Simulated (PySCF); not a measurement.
# C₅H₈Si: core binding energies at several levels of theory, part 3 of 4

PySCF 2.14.0. Atoms count from 0. Earlier steps stand in the parts before.

### 8 Core holes by ΔSCF: SCAN, X2C

Job settings and geometry (Å):

```
{"job": {"kind": "xps", "basis": "pcX-1"}, "charge": 0, "multiplicity": 1}
C      3.221294     0.812908     0.405701
C      2.286067     0.043896     0.355456
C      1.135043    -0.838329     0.322159
Si    -0.427026     0.006541     0.973043
C     -2.075966    -0.553690     0.329735
C     -1.590294     0.803495    -0.229122
H      4.056570     1.486466     0.448679
H      0.922285    -1.169951    -0.708578
H      1.328309    -1.749133     0.914702
H     -0.311419     0.539940     2.352531
H     -2.952982    -0.528109     0.986154
H     -2.120976    -1.385609    -0.382774
H     -1.324139     0.828393    -1.292144
H     -2.157764     1.690109     0.074608
```

With the program's defaults for keys left out, this is: delta-SCF UKS SCAN, pcX-1 on the ionised atom, pcseg-1 elsewhere, spin-free X2C.

Log:

```text
ground state, core basis on atom 0 (C), 138 functions
  cycle   1  E = -485.09040681  |g| = 6.04e-01
  cycle   2  E = -484.97150629  |g| = 8.50e-01
  cycle   3  E = -485.18608477  |g| = 1.51e-01
  cycle   4  E = -485.19263718  |g| = 5.61e-02
  cycle   5  E = -485.19300134  |g| = 4.38e-02
  cycle   6  E = -485.19349367  |g| = 5.58e-03
  cycle   7  E = -485.19350131  |g| = 1.85e-03
  cycle   8  E = -485.19350559  |g| = 5.47e-04
  cycle   9  E = -485.19350395  |g| = 1.64e-04
  E(ground) = -485.23559577 Eh
hole in C 1s of atom 0
  cycle   1  E = -473.96177455  |g| = 1.50e+00
  cycle   2  E = -469.74313990  |g| = 2.61e+00
  cycle   3  E = -473.83869597  |g| = 1.05e+00
  cycle   4  E = -474.31398402  |g| = 6.66e-01
  cycle   5  E = -474.48067070  |g| = 3.31e-01
  cycle   6  E = -474.53242135  |g| = 7.26e-02
  cycle   7  E = -474.53552312  |g| = 2.69e-02
  cycle   8  E = -474.53604738  |g| = 1.51e-02
  cycle   9  E = -474.53628152  |g| = 6.87e-03
  cycle  10  E = -474.53639229  |g| = 4.71e-03
  cycle  11  E = -474.53644028  |g| = 2.32e-03
  cycle  12  E = -474.53644792  |g| = 6.69e-04
  cycle  13  E = -474.53644872  |g| = 3.60e-04
  E(ion) = -474.57745187 Eh   <S^2> = 0.8245   hole on atom = 1.000   binding energy = 290.023 eV
ground state, core basis on atom 1 (C), 138 functions
  cycle   1  E = -485.19179075  |g| = 6.34e-02
  cycle   2  E = -485.18480634  |g| = 1.74e-01
  cycle   3  E = -485.19274142  |g| = 8.25e-03
  cycle   4  E = -485.19275522  |g| = 5.03e-03
  cycle   5  E = -485.19276050  |g| = 1.06e-03
  cycle   6  E = -485.19276206  |g| = 3.46e-04
  E(ground) = -485.23488791 Eh
hole in C 1s of atom 1
  cycle   1  E = -473.94375335  |g| = 1.51e+00
  cycle   2  E = -468.57630444  |g| = 2.69e+00
  cycle   3  E = -473.47053199  |g| = 1.19e+00
  cycle   4  E = -474.38878474  |g| = 5.05e-01
  cycle   5  E = -474.44620326  |g| = 3.54e-01
  cycle   6  E = -474.49712923  |g| = 1.39e-01
  cycle   7  E = -474.50836930  |g| = 3.16e-02
  cycle   8  E = -474.50931652  |g| = 1.23e-02
  cycle   9  E = -474.50970844  |g| = 8.56e-03
  cycle  10  E = -474.50998881  |g| = 5.01e-03
  cycle  11  E = -474.51007677  |g| = 3.18e-03
  cycle  12  E = -474.51009004  |g| = 1.78e-03
  cycle  13  E = -474.51009452  |g| = 6.41e-04
  cycle  14  E = -474.51009507  |g| = 2.67e-04
  E(ion) = -474.55114655 Eh   <S^2> = 0.8673   hole on atom = 1.000   binding energy = 290.719 eV
ground state, core basis on atom 2 (C), 138 functions
  cycle   1  E = -485.19064685  |g| = 4.63e-02
  cycle   2  E = -485.18903797  |g| = 8.98e-02
  cycle   3  E = -485.19098176  |g| = 2.42e-02
  cycle   4  E = -485.19113412  |g| = 4.51e-03
  cycle   5  E = -485.19113994  |g| = 1.30e-03
  cycle   6  E = -485.19113846  |g| = 2.90e-04
  E(ground) = -485.23280462 Eh
hole in C 1s of atom 2
  cycle   1  E = -473.91940074  |g| = 1.51e+00
  cycle   2  E = -472.93731821  |g| = 1.94e+00
  cycle   3  E = -474.21440213  |g| = 7.17e-01
  cycle   4  E = -474.35239360  |g| = 5.03e-01
  cycle   5  E = -474.48632433  |g| = 9.80e-02
  cycle   6  E = -474.48980768  |g| = 5.08e-02
  cycle   7  E = -474.49129926  |g| = 1.12e-02
  cycle   8  E = -474.49138301  |g| = 4.11e-03
  cycle   9  E = -474.49140601  |g| = 1.95e-03
  cycle  10  E = -474.49141740  |g| = 1.39e-03
  cycle  11  E = -474.49142514  |g| = 9.59e-04
  cycle  12  E = -474.49142991  |g| = 6.80e-04
  cycle  13  E = -474.49143313  |g| = 4.39e-04
  E(ion) = -474.53192728 Eh   <S^2> = 0.7709   hole on atom = 1.000   binding energy = 291.186 eV
ground state, core basis on atom 3 (Si), 150 functions
  cycle   1  E = -485.28877783  |g| = 1.82e-01
  cycle   2  E = -485.28852991  |g| = 5.14e-02
  cycle   3  E = -485.28734545  |g| = 8.01e-02
  cycle   4  E = -485.28893626  |g| = 2.53e-02
  cycle   5  E = -485.28910214  |g| = 4.62e-03
  cycle   6  E = -485.28910662  |g| = 5.07e-04
  cycle   7  E = -485.28910579  |g| = 1.44e-04
  E(ground) = -485.28804225 Eh
hole in Si 1s of atom 3
  cycle   1  E = -416.36667504  |g| = 4.35e+00
  cycle   2  E = -416.26451314  |g| = 2.21e+00
  cycle   3  E = -416.66751840  |g| = 1.09e+00
  cycle   4  E = -417.20775254  |g| = 6.27e-01
  cycle   5  E = -417.37309597  |g| = 3.34e-01
  cycle   6  E = -417.43263880  |g| = 6.44e-02
  cycle   7  E = -417.43412348  |g| = 4.09e-02
  cycle   8  E = -417.43512546  |g| = 4.09e-03
  cycle   9  E = -417.43513298  |g| = 2.43e-03
  cycle  10  E = -417.43513591  |g| = 7.67e-04
  cycle  11  E = -417.43513593  |g| = 3.46e-04
  E(ion) = -417.44254239 Eh   <S^2> = 0.7528   hole on atom = 1.000   binding energy = 1846.170 eV
hole in Si 2p of atom 3
  cycle   1  E = -481.02251270  |g| = 1.24e+00
  cycle   2  E = -480.73001758  |g| = 1.22e+00
  cycle   3  E = -481.22427252  |g| = 4.65e-01
  cycle   4  E = -481.31332759  |g| = 2.80e-01
  cycle   5  E = -481.35093766  |g| = 9.39e-02
  cycle   6  E = -481.35540008  |g| = 3.08e-02
  cycle   7  E = -481.35594557  |g| = 6.53e-03
  cycle   8  E = -481.35596848  |g| = 2.40e-03
  cycle   9  E = -481.35597315  |g| = 8.19e-04
  cycle  10  E = -481.35597302  |g| = 4.77e-04
  E(ion) = -481.36663916 Eh   <S^2> = 0.7545   hole on atom = 1.002   binding energy = 106.707 eV
  2p3/2 = 106.532 eV   2p1/2 = 107.154 eV
ground state, core basis on atom 4 (C), 138 functions
  cycle   1  E = -485.18992578  |g| = 4.69e-02
  cycle   2  E = -485.18921825  |g| = 6.54e-02
  cycle   3  E = -485.19043267  |g| = 1.57e-02
  cycle   4  E = -485.19047901  |g| = 9.17e-03
  cycle   5  E = -485.19050073  |g| = 3.25e-03
  cycle   6  E = -485.19050282  |g| = 3.54e-04
  E(ground) = -485.23217639 Eh
hole in C 1s of atom 4
  cycle   1  E = -473.95305055  |g| = 1.51e+00
  cycle   2  E = -472.93127194  |g| = 1.98e+00
  cycle   3  E = -474.45432295  |g| = 3.96e-01
  cycle   4  E = -474.48957446  |g| = 2.70e-01
  cycle   5  E = -474.51977633  |g| = 1.75e-01
  cycle   6  E = -474.53563851  |g| = 3.63e-02
  cycle   7  E = -474.53636064  |g| = 4.62e-03
  cycle   8  E = -474.53638009  |g| = 2.35e-03
  cycle   9  E = -474.53638349  |g| = 1.49e-03
  cycle  10  E = -474.53638618  |g| = 5.92e-04
  cycle  11  E = -474.53638674  |g| = 2.47e-04
  E(ion) = -474.57695288 Eh   <S^2> = 0.7701   hole on atom = 1.000   binding energy = 289.943 eV
```

It took 42 s on 1 thread of Arm Neoverse V1, shared host; peak memory 0.59 GiB.

The holes in one table. −ε is the ground-state orbital energy:

```
       hole  stands for                                     environment  ΔSCF (eV; 2p as the shell's mean)  −ε (eV)   ⟨S²⟩
  C1s on C0          C0                          terminal alkyne carbon                             290.02    273.3  0.825
  C1s on C1          C1                                   alkyne carbon                  290.72 (doubtful)    273.7  0.867
  C1s on C2          C2                propargylic sp3 CH2 bonded to Si                             291.19    274.4  0.771
Si1s on Si3         Si3  silicon bonded to 3 C, H, in a 3-membered ring                            1846.17   1793.3  0.753
Si2p on Si3         Si3  silicon bonded to 3 C, H, in a 3-membered ring                             106.74     96.2  0.754
  C1s on C4      C4, C5                      three-membered-ring carbon                             289.94    273.4  0.770
```

Each hole run stands for the others of its class of like atoms.

Doubtful: the ion did not converge, its hole moved, or its ⟨S²⟩ is well above 0.75.

With the spin-orbit splitting: Si3 2p3/2 106.53, 2p1/2 107.15 eV. The table gives each 2p level as the mean over the whole 2p shell (two parts 2p3/2, one part 2p1/2), which differs a little from the single hole in the log.

### 9 X-ray photoelectron lines: SCAN, X2C

The job, as its differences from that of step 8:

```diff
@@ -1,2 +1,2 @@
-{"job": {"kind": "xps", "basis": "pcX-1"}, "charge": 0, "multiplicity": 1}
+{"job": {"kind": "xps", "basis": "def2-TZVP"}, "charge": 0, "multiplicity": 1}
 C      3.221294     0.812908     0.405701
```

With the program's defaults for keys left out, this is: delta-SCF UKS SCAN, def2-TZVP on the ionised atom, pcseg-1 elsewhere, spin-free X2C.

Log:

```text
ground state, core basis on atom 0 (C), 145 functions
  cycle   1  E = -485.10540577  |g| = 6.13e-01
  cycle   2  E = -484.98191303  |g| = 8.66e-01
  cycle   3  E = -485.20576576  |g| = 1.45e-01
  cycle   4  E = -485.21185928  |g| = 5.31e-02
  cycle   5  E = -485.21219711  |g| = 4.14e-02
  cycle   6  E = -485.21264186  |g| = 5.82e-03
  cycle   7  E = -485.21265249  |g| = 1.63e-03
  cycle   8  E = -485.21265152  |g| = 5.37e-04
  cycle   9  E = -485.21265191  |g| = 1.77e-04
  E(ground) = -485.25527349 Eh
hole in C 1s of atom 0
  cycle   1  E = -473.97969405  |g| = 1.46e+00
  cycle   2  E = -469.64584000  |g| = 2.47e+00
  cycle   3  E = -473.79089596  |g| = 1.08e+00
  cycle   4  E = -474.32223682  |g| = 6.47e-01
  cycle   5  E = -474.48381446  |g| = 3.35e-01
  cycle   6  E = -474.53706705  |g| = 7.99e-02
  cycle   7  E = -474.54063738  |g| = 3.05e-02
  cycle   8  E = -474.54131818  |g| = 1.47e-02
  cycle   9  E = -474.54155814  |g| = 7.02e-03
  cycle  10  E = -474.54168894  |g| = 4.87e-03
  cycle  11  E = -474.54174323  |g| = 2.56e-03
  cycle  12  E = -474.54175377  |g| = 8.34e-04
  cycle  13  E = -474.54175531  |g| = 3.84e-04
  E(ion) = -474.58302170 Eh   <S^2> = 0.8224   hole on atom = 1.000   binding energy = 290.407 eV
ground state, core basis on atom 1 (C), 145 functions
  cycle   1  E = -485.21317365  |g| = 3.52e-02
  cycle   2  E = -485.21118758  |g| = 9.31e-02
  cycle   3  E = -485.21347452  |g| = 8.52e-03
  cycle   4  E = -485.21349371  |g| = 2.17e-03
  cycle   5  E = -485.21349688  |g| = 9.63e-04
  cycle   6  E = -485.21349598  |g| = 2.51e-04
  E(ground) = -485.25621665 Eh
hole in C 1s of atom 1
  cycle   1  E = -473.96348748  |g| = 1.47e+00
  cycle   2  E = -468.59483819  |g| = 2.55e+00
  cycle   3  E = -473.32019914  |g| = 1.28e+00
  cycle   4  E = -474.40745548  |g| = 4.54e-01
  cycle   5  E = -474.43694157  |g| = 3.87e-01
  cycle   6  E = -474.50595768  |g| = 1.29e-01
  cycle   7  E = -474.51515454  |g| = 3.55e-02
  cycle   8  E = -474.51617738  |g| = 1.23e-02
  cycle   9  E = -474.51648078  |g| = 8.48e-03
  cycle  10  E = -474.51677122  |g| = 5.22e-03
  cycle  11  E = -474.51686027  |g| = 3.54e-03
  cycle  12  E = -474.51688479  |g| = 2.13e-03
  cycle  13  E = -474.51689721  |g| = 1.05e-03
  cycle  14  E = -474.51689918  |g| = 6.62e-04
  cycle  15  E = -474.51689972  |g| = 3.93e-04
  E(ion) = -474.55822712 Eh   <S^2> = 0.8625   hole on atom = 1.000   binding energy = 291.107 eV
ground state, core basis on atom 2 (C), 145 functions
  cycle   1  E = -485.21003187  |g| = 2.48e-02
  cycle   2  E = -485.20941999  |g| = 5.36e-02
  cycle   3  E = -485.21014959  |g| = 1.16e-02
  cycle   4  E = -485.21018515  |g| = 2.64e-03
  cycle   5  E = -485.21018628  |g| = 6.05e-04
  cycle   6  E = -485.21018453  |g| = 2.37e-04
  E(ground) = -485.25212443 Eh
hole in C 1s of atom 2
  cycle   1  E = -473.93743055  |g| = 1.47e+00
  cycle   2  E = -472.93209751  |g| = 1.85e+00
  cycle   3  E = -474.16810465  |g| = 7.73e-01
  cycle   4  E = -474.37005066  |g| = 4.82e-01
  cycle   5  E = -474.49064536  |g| = 1.03e-01
  cycle   6  E = -474.49488692  |g| = 5.05e-02
  cycle   7  E = -474.49634157  |g| = 1.18e-02
  cycle   8  E = -474.49643532  |g| = 4.33e-03
  cycle   9  E = -474.49646104  |g| = 2.13e-03
  cycle  10  E = -474.49647364  |g| = 1.53e-03
  cycle  11  E = -474.49648301  |g| = 1.07e-03
  cycle  12  E = -474.49648843  |g| = 7.91e-04
  cycle  13  E = -474.49649120  |g| = 4.77e-04
  E(ion) = -474.53695040 Eh   <S^2> = 0.7701   hole on atom = 1.000   binding energy = 291.575 eV
ground state, core basis on atom 3 (Si), 147 functions
  cycle   1  E = -485.23971725  |g| = 4.38e-02
  cycle   2  E = -485.23965734  |g| = 3.83e-02
  cycle   3  E = -485.23995012  |g| = 8.18e-03
  cycle   4  E = -485.23996684  |g| = 1.86e-03
  cycle   5  E = -485.23996824  |g| = 9.67e-04
  cycle   6  E = -485.23996902  |g| = 5.36e-04
  cycle   7  E = -485.23996919  |g| = 1.06e-04
  E(ground) = -485.24010837 Eh
hole in Si 1s of atom 3
  cycle   1  E = -416.29996491  |g| = 2.96e+00
  cycle   2  E = -416.04107551  |g| = 1.88e+00
  cycle   3  E = -416.59382775  |g| = 9.84e-01
  cycle   4  E = -417.11676558  |g| = 4.85e-01
  cycle   5  E = -417.19795955  |g| = 3.02e-01
  cycle   6  E = -417.24718952  |g| = 4.99e-02
  cycle   7  E = -417.24840926  |g| = 2.38e-02
  cycle   8  E = -417.24874381  |g| = 3.09e-03
  cycle   9  E = -417.24874836  |g| = 2.01e-03
  cycle  10  E = -417.24874958  |g| = 8.36e-04
  cycle  11  E = -417.24875112  |g| = 3.66e-04
  E(ion) = -417.25673424 Eh   <S^2> = 0.7528   hole on atom = 1.000   binding energy = 1849.922 eV
hole in Si 2p of atom 3
  cycle   1  E = -480.97359142  |g| = 1.19e+00
  cycle   2  E = -480.60561483  |g| = 1.21e+00
  cycle   3  E = -481.15222125  |g| = 4.92e-01
  cycle   4  E = -481.25771387  |g| = 2.89e-01
  cycle   5  E = -481.29749379  |g| = 9.87e-02
  cycle   6  E = -481.30240092  |g| = 3.13e-02
  cycle   7  E = -481.30296154  |g| = 7.03e-03
  cycle   8  E = -481.30298905  |g| = 2.22e-03
  cycle   9  E = -481.30299204  |g| = 9.50e-04
  cycle  10  E = -481.30299302  |g| = 4.84e-04
  E(ion) = -481.31561880 Eh   <S^2> = 0.7542   hole on atom = 1.003   binding energy = 106.791 eV
  2p3/2 = 106.614 eV   2p1/2 = 107.225 eV
ground state, core basis on atom 4 (C), 145 functions
  cycle   1  E = -485.21112446  |g| = 2.51e-02
  cycle   2  E = -485.21099648  |g| = 3.11e-02
  cycle   3  E = -485.21126335  |g| = 1.22e-02
  cycle   4  E = -485.21129632  |g| = 5.16e-03
  cycle   5  E = -485.21130295  |g| = 1.53e-03
  cycle   6  E = -485.21130466  |g| = 2.99e-04
  E(ground) = -485.25335101 Eh
hole in C 1s of atom 4
  cycle   1  E = -473.97186252  |g| = 1.47e+00
  cycle   2  E = -471.99164131  |g| = 2.13e+00
  cycle   3  E = -474.32780551  |g| = 5.72e-01
  cycle   4  E = -474.49557995  |g| = 2.66e-01
  cycle   5  E = -474.50389859  |g| = 2.62e-01
  cycle   6  E = -474.53943032  |g| = 6.30e-02
  cycle   7  E = -474.54143463  |g| = 9.94e-03
  cycle   8  E = -474.54150393  |g| = 4.76e-03
  cycle   9  E = -474.54151979  |g| = 2.30e-03
  cycle  10  E = -474.54152506  |g| = 1.05e-03
  cycle  11  E = -474.54152639  |g| = 4.91e-04
  E(ion) = -474.58203563 Eh   <S^2> = 0.7694   hole on atom = 1.000   binding energy = 290.381 eV
```

Run time: 49 s. Hardware: 1 thread of Arm Neoverse V1, shared host; peak memory 0.59 GiB.

The holes in one table. −ε is the ground-state orbital energy:

```
       hole  stands for                                     environment  ΔSCF (eV; 2p as the shell's mean)  −ε (eV)   ⟨S²⟩
  C1s on C0          C0                          terminal alkyne carbon                             290.41    273.3  0.822
  C1s on C1          C1                                   alkyne carbon                  291.11 (doubtful)    273.7  0.862
  C1s on C2          C2                propargylic sp3 CH2 bonded to Si                             291.57    274.4  0.770
Si1s on Si3         Si3  silicon bonded to 3 C, H, in a 3-membered ring                            1849.92   1794.2  0.753
Si2p on Si3         Si3  silicon bonded to 3 C, H, in a 3-membered ring                             106.82     96.2  0.754
  C1s on C4      C4, C5                      three-membered-ring carbon                             290.38    273.5  0.769
```

Each hole run stands for the others of its class of like atoms.

Doubtful: the ion did not converge, its hole moved, or its ⟨S²⟩ is well above 0.75.

With the spin-orbit splitting: Si3 2p3/2 106.61, 2p1/2 107.23 eV. The table gives each 2p level as the mean over the whole 2p shell (two parts 2p3/2, one part 2p1/2), which differs a little from the single hole in the log.

(Part 3 of 4 ends here.)
